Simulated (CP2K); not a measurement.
# CHBr3 (bromoform): AM1

Aim: the vertical ionisation energy of CHBr3 (bromoform) at AM1, from 2 runs. 

The results are computed with CP2K 2026.2.

4 further runs of the same task are left out: 1 that didn't finish, 3 set aside as unsound or not needed.

**1. The system as given**

CHBr3: 5 atoms, total charge 0, spin state singlet. SMILES: `BrC(Br)Br`. The shape is that of a GFN2-xTB optimisation.

Bond lengths: Br1–C2 1.942 Å, C2–Br3 1.941 Å, C2–Br4 1.941 Å, C2–H5 1.089 Å. Angles: Br1–C2–Br3 110.7°, Br1–C2–Br4 110.8°, Br3–C2–Br4 110.8°, Br1–C2–H5 108.1°, Br3–C2–H5 108.1°, Br4–C2–H5 108.2°.

**2. A single-point energy at AM1**

Input file molecule.pdb:

```
HETATM    1 Br   MOL A   1      -0.690   0.290   1.748  1.00  0.00          BR
HETATM    2 C    MOL A   1       0.083   0.116  -0.025  1.00  0.00           C
HETATM    3 Br   MOL A   1       1.204  -1.465  -0.134  1.00  0.00          BR
HETATM    4 Br   MOL A   1      -1.305   0.070  -1.381  1.00  0.00          BR
HETATM    5 H    MOL A   1       0.709   0.988  -0.209  1.00  0.00           H
END
```

Input file job.inp:

```
&FORCE_EVAL
  METHOD QUICKSTEP
  &DFT
    CHARGE 0
    MULTIPLICITY 1
    &QS
      METHOD AM1
      EPS_DEFAULT 1.0E-10
      &SE
        &COULOMB
          CUTOFF [angstrom] 50
          RC_RANGE [angstrom] 0
        &END
        &EXCHANGE
          CUTOFF [angstrom] 50
          RC_RANGE [angstrom] 0
        &END
      &END
    &END
    &POISSON
      PERIODIC NONE
      POISSON_SOLVER ANALYTIC
    &END
    &SCF
      SCF_GUESS ATOMIC
      EPS_SCF 1.0E-07
      MAX_SCF 30
      &OT ON
        MINIMIZER DIIS
        PRECONDITIONER FULL_ALL
      &END
      &OUTER_SCF
        EPS_SCF 1.0E-07
        MAX_SCF 8
      &END
    &END
    &PRINT
      &MOMENTS
        PERIODIC F
        REFERENCE COM
        MAX_MOMENT 1
      &END
      &MO_CUBES
        NLUMO 3
        NHOMO -1
        WRITE_CUBE F
      &END
      &HIRSHFELD OFF
      &END
    &END
  &END
  &SUBSYS
    &CELL
      ABC [angstrom] 18.5 18.5 19.1
      PERIODIC NONE
    &END
    &TOPOLOGY
      COORD_FILE_NAME molecule.pdb
      COORD_FILE_FORMAT PDB
      CONN_FILE_FORMAT OFF
      &CENTER_COORDINATES
      &END
    &END
  &END
&END
&GLOBAL
  PROJECT job
  RUN_TYPE ENERGY
  PRINT_LEVEL MEDIUM
&END
```

Launch:

```
$ OMP_NUM_THREADS=1 cp2k.psmp -i job.inp -o job.out
```

Standard output, shortened:

```text
CP2K| version string:                                       CP2K version 2026.2
[...]
 GLOBAL| Method name                                                        CP2K
[...]
 GLOBAL| Run type                                                         ENERGY
[...]
                             - Atoms:                                          5
[...]
                             - Spherical basis functions:                     17
[...]
 Number of electrons:                                                         26
[...]
     1 OT DIIS     0.15E+00    0.0     0.39988843       -41.5808606709 -4.16E+01
[...]
     9 OT DIIS     0.15E+00    0.0     0.00000006       -44.1719512394 -3.78E-12
  *** SCF run converged in     9 steps ***
  Core-core repulsion energy [eV]:                           1343.43101600048840
  Core Hamiltonian energy [eV]:                             -1973.61058074797256
  Two-electron integral energy [eV]:                        -1143.60071224177295
  Electronic energy [eV]:                                   -2545.41093686885915
  Total energy [eV]:                                        -1201.97992086837053
  Atomic reference energy [eV]:                              1202.30336373288083
  Heat of formation [kcal/mol]:                                 7.45877023888275
[...]
 SE_DIPOLE| Moment [Debye]         -0.54098677      -0.75549775       0.16132707
 SE_DIPOLE| Derivative [a.u.]       0.00000000       0.00000000       0.00000000
 *** WARNING in qs_scf_post_se.F:140 :: Printing of MO cube files not ***
 *** implemented for Semi-Empirical method.                           ***
 ENERGY| Total FORCE_EVAL ( QS ) energy [hartree]            -44.171951239398879
[...]
```

Run time: 2.4 s. Hardware: 1 thread of Intel Xeon Platinum 8259CL at 2.50GHz (Skylake/Cascade Lake), shared host; peak memory 0.18 GiB.

**3. The doublet cation, same level**

molecule.pdb is that of step 2.

Input file qs.inp:

```
&global
    project_name qs
    run_type ENERGY
    print_level MEDIUM
&end
&force_eval
    method QUICKSTEP
    &dft
        charge 1
        multiplicity 2
        lsd T
        ! Quickstep
        &qs
            method AM1
            eps_default 1.0E-10
            &se
                &coulomb
                    cutoff [angstrom] 50
                    rc_range [angstrom] 0
                &end
                &exchange
                    cutoff [angstrom] 50
                    rc_range [angstrom] 0
                &end
            &end
        &end
        &poisson
            periodic NONE
            poisson_solver ANALYTIC
        &end
        &scf
            scf_guess ATOMIC
            eps_scf 1.0E-07
            max_scf 40
            &ot ON
                minimizer CG
                preconditioner FULL_SINGLE_INVERSE
                linesearch 3PNT
            &end
            &outer_scf
                eps_scf 1.0E-07
                max_scf 10
            &end
        &end
        ! extra output
        &print
            &moments
                periodic F
                reference COM
                max_moment 1
            &end
            &mo_cubes
                nlumo 3
                nhomo -1
                write_cube F
            &end
            &hirshfeld OFF
            &end
        &end
    &end
    ! structure
    &subsys
        ! vacuum box
        &cell
            abc [angstrom] 18.5 18.5 19.1
            periodic NONE
        &end
        &topology
            coord_file_name molecule.pdb
            coord_file_format PDB
            conn_file_format OFF
            &center_coordinates
            &end
        &end
    &end
&end
```

Launch:

```
$ OMP_NUM_THREADS=1 cp2k.psmp -i qs.inp > qs.out 2>&1
```

Standard output, shortened:

```text
CP2K| version string:                                       CP2K version 2026.2
[...]
 GLOBAL| Method name                                                        CP2K
[...]
 GLOBAL| Run type                                                         ENERGY
[...]
                             - Atoms:                                          5
[...]
                             - Spherical basis functions:                     17
[...]
 Number of electrons:                                                         13
[...]
     1 OT CG       0.64E-01    0.0     0.19751094       -41.2853632969 -4.13E+01
[...]
    31 OT CG       0.44E+00    0.0     0.00000009       -43.7758571180 -1.85E-12
  *** SCF run converged in    31 steps ***
  Core-core repulsion energy [eV]:                           1343.43101600048840
  Core Hamiltonian energy [eV]:                             -1900.83282031518934
  Two-electron integral energy [eV]:                        -1267.59969474426998
  Electronic energy [eV]:                                   -2534.63266768732410
  Total energy [eV]:                                        -1191.20165168683593
  Atomic reference energy [eV]:                              1202.30336373288083
  Heat of formation [kcal/mol]:                               256.01158193753781
[...]
 SE_DIPOLE| Moment [Debye]         -3.78357590       1.61208641       0.62909278
 SE_DIPOLE| Derivative [a.u.]       0.00000000       0.00000000       0.00000000
 *** WARNING in qs_scf_post_se.F:140 :: Printing of MO cube files not ***
 *** implemented for Semi-Empirical method.                           ***
 ENERGY| Total FORCE_EVAL ( QS ) energy [hartree]            -43.775857117969707
[...]
```

Wall time 7.5 s (1 thread of Intel Xeon Platinum 8259CL at 2.50GHz (Skylake/Cascade Lake), shared host); peak memory 0.18 GiB.

**4. Outcome**

Level: AM1.

```
                                          quantity           value
                       singlet CHBr3: total energy    -44.17195 Eh
                      singlet CHBr3: dipole moment          0.94 D
                  singlet CHBr3: heat of formation    7.5 kcal/mol
                      doublet cation: total energy    -43.77586 Eh
                 doublet cation: heat of formation  256.0 kcal/mol
vertical ionisation energy (to the doublet cation)       10.778 eV
```

In words: The vertical ionisation energy comes to 10.78 eV (249 kcal/mol).
